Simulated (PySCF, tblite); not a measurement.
# C21H11N: electronic excitations, NMR shifts

What do calculations give for the electronic excitations, NMR shifts of C21H11N (`N#CC1=c2cc3c(cc2-c2ccccc21)=Cc1ccccc1-3`)?

Computed with tblite 0.8.0 and PySCF 2.14.0 and routines of our own; the level stands in each step. Atoms count from 0.

### 1 The starting structure

33 atoms, charge 0, multiplicity 1; geometry from: force field, distance geometry or constructed start.

### 2 Relaxing the molecule with GFN2-xTB

What the job is given:

```
{"job": {"kind": "relax", "xc": "GFN2-xTB", "basis": "xTB"}, "charge": 0, "multiplicity": 1}
N     -1.780700    -0.757700    -4.284700
C     -1.827500    -0.517400    -3.154200
C     -1.869500    -0.234800    -1.763500
C     -0.823000    -0.129300    -0.934400
C      0.599600    -0.289900    -1.200600
C      1.438900    -0.134600    -0.169600
C      0.932400     0.179600     1.176700
C     -0.478600     0.336100     1.462800
C     -1.323400     0.177100     0.425400
C     -2.779100     0.265700     0.364000
C     -3.746800     0.527600     1.311900
C     -5.081500     0.534200     0.900300
C     -5.421700     0.285100    -0.435500
C     -4.427500     0.019600    -1.397100
C     -3.106600     0.017700    -0.984200
C      1.968300     0.280700     2.034100
C      3.199900     0.039600     1.262500
C      4.511300     0.033300     1.698400
C      5.518100    -0.223300     0.766100
C      5.207000    -0.479100    -0.581400
C      3.875100    -0.474600    -1.021500
C      2.891200    -0.217000    -0.089600
H      0.951700    -0.513600    -2.197400
H     -0.818100     0.558200     2.464200
H     -3.484300     0.725900     2.349500
H     -5.872500     0.738200     1.625700
H     -6.464100     0.297700    -0.739800
H     -4.707100    -0.172100    -2.425600
H      1.945800     0.498700     3.080200
H      4.761300     0.233100     2.740400
H      6.563000    -0.231400     1.079400
H      6.003300    -0.679500    -1.292000
H      3.635100    -0.674700    -2.063400
```

Run with:

```bash
OMP_NUM_THREADS=1 python large_run.py task.json out
```

This one command runs all jobs of the session in turn.

The log of the run:

```text
step      E/eV     max force
  0   -1453.92103    2.411
  1   -1454.05645    1.729
  2   -1454.07989    2.426
  3   -1454.13142    0.599
  4   -1454.15243    0.401
  5   -1454.16674    0.250
  6   -1454.17258    0.161
  7   -1454.17835    0.165
  8   -1454.18236    0.161
  9   -1454.18490    0.095
 10   -1454.18626    0.063
 11   -1454.18723    0.073
 12   -1454.18799    0.070
 13   -1454.18852    0.046
 14   -1454.18889    0.050
 15   -1454.18924    0.044
 16   -1454.18965    0.047
 17   -1454.19007    0.041
 18   -1454.19042    0.038
 19   -1454.19069    0.037
 20   -1454.19096    0.039
 21   -1454.19125    0.048
 22   -1454.19152    0.042
 23   -1454.19170    0.028
 24   -1454.19180    0.023
 25   -1454.19186    0.025
 26   -1454.19191    0.023
 27   -1454.19195    0.019
```

The steps of the relaxation:

| step | energy from step 0 (eV) | largest force (eV/Å) |
| --- | --- | --- |
| 0 | 0.0000 | 2.4108 |
| 1 | -0.1354 | 1.7287 |
| 2 | -0.1589 | 2.4266 |
| 3 | -0.2104 | 0.5996 |
| 4 | -0.2314 | 0.4008 |
| 5 | -0.2457 | 0.2501 |
| 6 | -0.2515 | 0.1611 |
| 7 | -0.2573 | 0.1649 |
| 8 | -0.2613 | 0.1616 |
| 9 | -0.2639 | 0.0948 |
| 10 | -0.2652 | 0.0633 |
| 12 | -0.2670 | 0.0696 |
| 13 | -0.2675 | 0.0457 |
| 14 | -0.2679 | 0.0491 |
| 16 | -0.2686 | 0.0469 |
| 17 | -0.2690 | 0.0404 |
| 18 | -0.2694 | 0.0374 |
| 20 | -0.2699 | 0.0396 |
| 21 | -0.2702 | 0.0483 |
| 23 | -0.2707 | 0.0280 |
| 24 | -0.2708 | 0.0223 |
| 25 | -0.2708 | 0.0250 |
| 26 | -0.2709 | 0.0234 |
| 27 | -0.2709 | 0.0190 |

Close pairs (by a distance rule), those that changed most:

| bond | before (Å) | after (Å) | change (Å) |
| --- | --- | --- | --- |
| C2–C3 | 1.339 | 1.391 | +0.051 |
| C15–C16 | 1.473 | 1.435 | -0.038 |
| C3–C4 | 1.456 | 1.418 | -0.038 |
| C2–C14 | 1.484 | 1.449 | -0.035 |
| C3–C8 | 1.481 | 1.449 | -0.032 |
| C6–C7 | 1.448 | 1.418 | -0.030 |
| C6–C15 | 1.348 | 1.377 | +0.029 |
| C1–C2 | 1.420 | 1.394 | -0.026 |

The next job starts from the end point, and lists it.

### 3 Infrared spectrum with GFN2-xTB

What the job is given:

```
{"job": {"kind": "ir", "xc": "GFN2-xTB", "basis": "xTB"}, "charge": 0, "multiplicity": 1}
N     -1.817353    -0.750721    -4.272919
C     -1.860423    -0.516346    -3.147579
C     -1.909775    -0.232980    -1.783787
C     -0.820482    -0.132104    -0.925401
C      0.566659    -0.280209    -1.180443
C      1.418474    -0.124595    -0.133614
C      0.937569     0.182475     1.204002
C     -0.450875     0.329519     1.452733
C     -1.304867     0.173938     0.405876
C     -2.752539     0.256453     0.320469
C     -3.721588     0.517712     1.268633
C     -5.053315     0.528399     0.872043
C     -5.411123     0.282878    -0.446562
C     -4.450392     0.018675    -1.411764
C     -3.120289     0.006458    -1.024092
C      2.015416     0.282436     2.055145
C      3.219323     0.046895     1.311020
C      4.548737     0.035689     1.705551
C      5.520463    -0.227431     0.750155
C      5.175202    -0.474139    -0.570316
C      3.844241    -0.465826    -0.980066
C      2.868709    -0.206110    -0.041726
H      0.910175    -0.508259    -2.179171
H     -0.801528     0.557918     2.448676
H     -3.453469     0.709801     2.297127
H     -5.823323     0.731343     1.602157
H     -6.454517     0.297554    -0.724705
H     -4.731504    -0.171986    -2.437401
H      1.976610     0.500637     3.107596
H      4.823108     0.227304     2.732718
H      6.561391    -0.240618     1.037951
H      5.951852    -0.676139    -1.293642
H      3.589268    -0.659526    -2.011513
```

The log of the run:

```text
mode    cm-1     km/mol
  1      43.6      0.37
  2      57.1      0.90
  3      85.7      4.45
  4      99.9      2.20
  5     117.0      0.82
  6     132.8      0.28
  7     157.4      0.16
  8     196.1      0.04
  9     221.5      0.30
 10     273.2      5.28
 11     311.5      0.21
 12     323.2      1.37
 13     336.7      0.14
 14     379.2      7.36
 15     406.2      0.49
 16     407.3      3.36
 17     438.4      0.98
 18     450.5      0.01
 19     478.3      1.23
 20     488.2      3.13
 21     503.9      0.09
 22     523.2      0.49
 23     538.5      2.98
 24     583.0      1.68
 25     583.8      1.72
 26     604.0      0.85
 27     616.0      1.10
 28     645.4      3.84
 29     687.3      0.01
 30     694.1      0.06
 31     709.7      0.05
 32     711.1      0.17
 33     723.8      5.67
 34     768.3     15.31
 35     775.8     21.80
 36     777.5      0.38
 37     805.6     14.36
 38     858.2      0.84
 39     860.1      6.17
 40     866.8      7.59
 41     874.4      3.69
 42     875.8      0.53
 43     875.9      2.57
 44     907.6      0.55
 45     908.6      0.66
 46     923.3      1.29
 47     924.7      0.49
 48     952.2      0.62
 49     998.9      5.99
 50    1040.5      3.99
 51    1069.8      3.57
 52    1070.8      0.73
 53    1111.1     21.75
 54    1127.5      2.40
 55    1140.3      4.48
 56    1175.9      0.73
 57    1176.9      3.29
 58    1197.7      3.01
 59    1202.0      0.09
 60    1212.6      1.59
 61    1234.1      1.72
 62    1250.1      0.97
 63    1259.4      1.07
 64    1281.5      4.42
 65    1287.7      1.07
 66    1329.8      0.80
 67    1349.4     37.83
 68    1367.9     19.33
 69    1381.4     38.54
 70    1409.8     15.54
 71    1416.6      8.93
 72    1457.4      3.53
 73    1459.0      0.06
 74    1507.4     16.00
 75    1531.2    140.05
 76    1562.8    107.13
 77    1581.0      0.67
 78    1584.5      2.49
 79    1589.4      2.14
 80    1596.5     29.31
 81    1613.1      0.49
 82    2333.0    318.39
 83    3075.1      2.03
 84    3075.3      1.68
 85    3078.5     14.00
 86    3078.9     16.81
 87    3080.6      0.99
 88    3081.4      5.29
 89    3086.2     29.84
 90    3086.5     87.19
 91    3093.7    163.84
 92    3094.6     58.57
 93    3129.9     20.21
```

Which atoms move in the most intense modes:

| cm⁻¹ | km/mol | atoms |
| --- | --- | --- |
| 1349 | 37.8 | C3 12 %, C2 11 % |
| 1381 | 38.5 | C2 12 % |
| 1531 | 140.1 | C6 35 %, C15 15 %, C3 14 %, C2 13 % |
| 1563 | 107.1 | C8 20 %, C5 16 % |
| 2333 | 318.4 | C1 60 %, N0 39 % |
| 3086 | 87.2 | H32 44 %, H30 18 %, H29 14 % |
| 3094 | 163.8 | H30 39 %, H31 28 %, H32 13 % |
| 3095 | 58.6 | H26 48 %, H25 22 %, H27 13 % |

### 4 Electronic excitations: TDA PBE0/def2-SVP

Settings changed since step 3:

```diff
@@ -1,2 +1,2 @@
-{"job": {"kind": "ir", "xc": "GFN2-xTB", "basis": "xTB"}, "charge": 0, "multiplicity": 1}
+{"job": {"kind": "uv", "basis": "def2-SVP", "grid": 1, "kgrid": 0, "vcut": 1.5, "nstates": 6, "ntriplets": 2, "tda": true, "delta": ["ip_vertical"], "pop": true, "xc": "PBE0"}, "charge": 0, "multiplicity": 1}
 N     -1.817353    -0.750721    -4.272919
```

Method: TDA PBE0/def2-SVP, vertical, gas phase, core orbitals frozen in the response, virtual orbitals cut by energy.

The log of the run:

```text
start: PBE on a coarse grid of 29088 points
cycle   1  E = -859.5796465313  dE =  3.725e+00  |g| = 7.237e-01  |ddm| = 9.172e+00
cycle   2  E = -859.2929045468  dE =  2.867e-01  |g| = 1.311e+00  |ddm| = 2.737e+00
cycle   3  E = -859.6371893568  dE = -3.443e-01  |g| = 6.118e-01  |ddm| = 1.901e+00
cycle   4  E = -859.7220528178  dE = -8.486e-02  |g| = 1.878e-01  |ddm| = 7.716e-01
cycle   5  E = -859.7206414623  dE =  1.411e-03  |g| = 1.864e-01  |ddm| = 5.081e-01
cycle   6  E = -859.7337891547  dE = -1.315e-02  |g| = 5.214e-02  |ddm| = 3.363e-01
cycle   7  E = -859.7347038605  dE = -9.147e-04  |g| = 1.518e-02  |ddm| = 9.183e-02
cycle   8  E = -859.7347483414  dE = -4.448e-05  |g| = 8.010e-03  |ddm| = 3.046e-02
final grid: 129086 points
cycle   9  E = -859.9728038977  dE = -1.029e-02  |g| = 4.848e-02  |ddm| = 1.720e+00
cycle  10  E = -859.9722872600  dE =  5.166e-04  |g| = 6.667e-02  |ddm| = 1.561e-01
cycle  11  E = -859.9733195514  dE = -1.032e-03  |g| = 2.851e-02  |ddm| = 1.078e-01
cycle  12  E = -859.9735509641  dE = -2.314e-04  |g| = 8.568e-03  |ddm| = 4.410e-02
cycle  13  E = -859.9735701728  dE = -1.921e-05  |g| = 4.370e-03  |ddm| = 1.512e-02
cycle  14  E = -859.9735752138  dE = -5.041e-06  |g| = 1.076e-03  |ddm| = 5.855e-03
cycle  15  E = -859.9735757635  dE = -5.497e-07  |g| = 5.818e-04  |ddm| = 2.457e-03
cycle  16  E = -859.9735766873  dE = -9.237e-07  |g| = 2.251e-04  |ddm| = 1.228e-03
cycle  17  E = -859.9735767019  dE = -1.462e-08  |g| = 6.957e-05  |ddm| = 6.144e-04
converged SCF energy = -859.9735767019
Vertical ionisation energy (delta-SCF) = 7.2464 eV   <S^2> = 0.804

Static polarisability (au): isotropic 308.832, principal 87.598 250.868 588.031

Singlet excitations
state   eV       nm        f      main configurations
  1   1.8574    667.5   0.00037   H-1->L 0.99
  2   2.6602    466.1   0.67254   H->L 0.77, H-1->L+1 0.13
  3   3.4050    364.1   0.03730   H-2->L 0.82, H-3->L 0.11
  4   3.5186    352.4   0.00780   H-3->L 0.76, H-2->L 0.11
  5   3.7067    334.5   0.00163   H->L+1 0.92
  6   4.2364    292.7   0.13688   H-4->L 0.76, H-1->L+1 0.09

Triplet excitations (Tamm-Dancoff, eV): 0.9709 1.4781
```

Wall time 81 s (1 thread of Intel Xeon 6975P-C, shared host); peak memory 0.65 GiB.

Frontier orbitals and where they lie:

| orbital | eV | atoms |
| --- | --- | --- |
| HOMO−4 | -8.28 | C14 11 %, C10 10 %, N0 9 % |
| HOMO−3 | -7.67 | C17 15 %, C20 15 %, C11 10 % |
| HOMO−2 | -7.63 | C13 14 %, C12 14 %, C9 13 % |
| HOMO−1 | -6.32 | C5 10 %, C12 9 %, C8 8 % |
| HOMO | -6.03 | C2 16 %, C15 14 %, C13 7 % |
| LUMO | -3.53 | C15 19 %, C2 14 %, C7 9 % |
| LUMO+1 | -1.49 | C7 13 %, C4 13 %, C20 9 % |
| LUMO+2 | -0.31 | C20 19 %, C17 19 %, C16 11 % |
| LUMO+3 | -0.25 | C10 17 %, C13 17 %, C11 11 % |

With each of the 6 states as a Gaussian band of 0.4 eV half-width at 1/e, the curve within the window shown has maxima at 466 nm (ε 27,000), 293 nm (ε 5,600) L/(mol cm). Beyond the last state computed it falls off for lack of states. The curve at chosen wavelengths:

(nm, ε (L/mol/cm)): (273, 3160), (301, 5176), (330, 2302), (358, 2463), (387, 5726), (415, 14623), (444, 24644), (472, 27058), (501, 21894), (529, 14489), (558, 8150), (586, 4249), (615, 2032), (643, 963), (672, 439), (700, 208), (729, 98), (757, 50), (786, 27), (814, 16), (843, 10), (871, 7), (900, 4), (928, 3), (957, 2), (985, 2)

Leading natural transition orbitals of singlet state 2: the hole lies on C2, C11 about 10 % each; C13, C15, C19 about 7 % each; the particle on C15 16 %; C2 12 %; C7 8 %.

Leading natural transition orbitals of singlet state 1: the hole lies on C5, C8, C16 about 9 % each; 7 C atoms about 7 % each; the particle on C2, C15 about 15 % each; C4, C7 about 7 % each.

Ground-state properties from the same run:

| property | computed |
| --- | --- |
| dipole moment (D) | 5.12 |
| polarisability (Å³) | 45.76 |
| HOMO–LUMO gap (eV) | 2.50 |
| −ε(HOMO) (eV) | 6.03 |

The fields below are evaluated on a grid from the run's orbitals.

Frontier orbitals at PBE0/def2-SVP, with the share of their density that lies nearest to each atom:

| orbital | energy (eV) | lies on |
| --- | --- | --- |
| HOMO | -6.03 | C2, C15 about 14 % each; N0 7 % |
| LUMO | -3.53 | C2, C15 about 15 % each; C7 8 % |

ELF in a plane through or near 33 of the atoms.

Values, 10 rows by 14 columns:
```
0.00 0.00 0.00 0.00 0.00 0.00 0.00 0.00 0.00 0.00 0.00 0.00 0.00 0.00
0.00 0.00 0.00 0.00 0.00 0.00 0.00 0.00 0.83 0.68 0.00 0.00 0.00 0.00
0.00 0.00 0.00 0.00 0.16 0.01 0.04 0.05 0.78 0.68 0.00 0.00 0.00 0.00
0.00 0.00 0.98 0.60 0.99 0.44 1.00 0.15 0.80 0.41 0.89 0.89 0.00 0.00
0.00 0.00 0.10 0.48 0.15 0.46 0.76 0.89 0.76 0.49 0.58 0.14 0.49 0.00
0.00 0.54 1.00 0.37 0.51 0.42 0.90 0.23 0.60 0.36 0.26 0.43 0.96 0.00
0.00 0.00 0.01 0.94 0.49 0.45 0.55 0.45 0.04 0.56 0.84 0.96 0.01 0.00
0.00 0.00 0.01 0.95 0.00 1.00 0.06 0.98 0.02 0.99 0.02 0.89 0.00 0.00
0.00 0.00 0.00 0.00 0.00 0.04 0.00 0.00 0.00 0.00 0.00 0.00 0.00 0.00
0.00 0.00 0.00 0.00 0.00 0.00 0.00 0.00 0.00 0.00 0.00 0.00 0.00 0.00
```
The map spans 18.5 Å across and 13.5 Å up, centred on the molecule. Atoms in the plane (x, y in Å): N0 (2.2, 4.2), C1 (2.1, 3.0), C2 (2.1, 1.6), C3 (0.9, 0.9), C4 (-0.5, 1.3), C5 (-1.4, 0.3), C6 (-1.0, -1.1), C7 (0.3, -1.5), C8 (1.3, -0.5), C9 (2.7, -0.6), C10 (3.6, -1.7), C11 (5.0, -1.4), C12 (5.4, -0.1), C13 (4.6, 1.0), C14 (3.2, 0.7), C15 (-2.2, -1.9), C16 (-3.3, -1.0), C17 (-4.7, -1.3), C18 (-5.6, -0.2), C19 (-5.1, 1.1), C20 (-3.7, 1.4), C21 (-2.9, 0.3), H22 (-0.7, 2.3), H23 (0.6, -2.6), H24 (3.2, -2.7), H25 (5.7, -2.2), H26 (6.5, 0.1), H27 (4.9, 2.0), H28 (-2.3, -3.0), H29 (-5.1, -2.3), H30 (-6.6, -0.4), H31 (-5.8, 1.9), H32 (-3.4, 2.4).

log10 of the density (e/Å³) in the same plane.

Values, 10 rows by 14 columns:
```
-4.0 -4.0 -4.0 -4.0 -4.0 -4.0 -4.0 -4.0 -4.0 -3.9 -4.0 -4.0 -4.0 -4.0
-4.0 -4.0 -4.0 -4.0 -4.0 -4.0 -4.0 -3.1 -1.0 -1.3 -3.9 -4.0 -4.0 -4.0
-4.0 -4.0 -3.4 -3.3 -2.4 -2.8 -2.6 -2.0  0.3 -0.3 -2.7 -3.4 -4.0 -4.0
-4.0 -3.7 -1.3 -1.0 -0.1 -1.3 -0.3 -1.2  0.1 -0.6 -0.9 -1.4 -3.9 -4.0
-4.0 -3.2 -1.1  1.2  0.7 -0.3  0.2  0.3  0.2  0.4  1.4 -0.7 -1.9 -3.9
-4.0 -2.1  0.2  0.3 -0.1 -0.1  0.2 -0.4  0.3  0.3 -0.4  0.4 -1.1 -3.5
-4.0 -3.3 -1.8  0.1 -0.3  1.0 -0.1  0.9 -1.1  0.1  0.2  0.0 -2.5 -4.0
-4.0 -4.0 -2.9 -1.4 -2.1 -0.2 -1.7 -1.0 -2.0 -0.8 -1.8 -1.6 -3.1 -4.0
-4.0 -4.0 -4.0 -3.9 -3.7 -2.7 -3.4 -3.4 -3.7 -3.2 -3.8 -4.0 -4.0 -4.0
-4.0 -4.0 -4.0 -4.0 -4.0 -4.0 -4.0 -4.0 -4.0 -4.0 -4.0 -4.0 -4.0 -4.0
```
The map spans 18.5 Å across and 13.5 Å up, centred on the molecule. Atoms in the plane (x, y in Å): N0 (2.2, 4.2), C1 (2.1, 3.0), C2 (2.1, 1.6), C3 (0.9, 0.9), C4 (-0.5, 1.3), C5 (-1.4, 0.3), C6 (-1.0, -1.1), C7 (0.3, -1.5), C8 (1.3, -0.5), C9 (2.7, -0.6), C10 (3.6, -1.7), C11 (5.0, -1.4), C12 (5.4, -0.1), C13 (4.6, 1.0), C14 (3.2, 0.7), C15 (-2.2, -1.9), C16 (-3.3, -1.0), C17 (-4.7, -1.3), C18 (-5.6, -0.2), C19 (-5.1, 1.1), C20 (-3.7, 1.4), C21 (-2.9, 0.3), H22 (-0.7, 2.3), H23 (0.6, -2.6), H24 (3.2, -2.7), H25 (5.7, -2.2), H26 (6.5, 0.1), H27 (4.9, 2.0), H28 (-2.3, -3.0), H29 (-5.1, -2.3), H30 (-6.6, -0.4), H31 (-5.8, 1.9), H32 (-3.4, 2.4).

On the surface of density 0.002 e/bohr³ the electrostatic potential runs from -1.71 V near N0 to 1.28 V near H28.

[end of part 1 of 2]
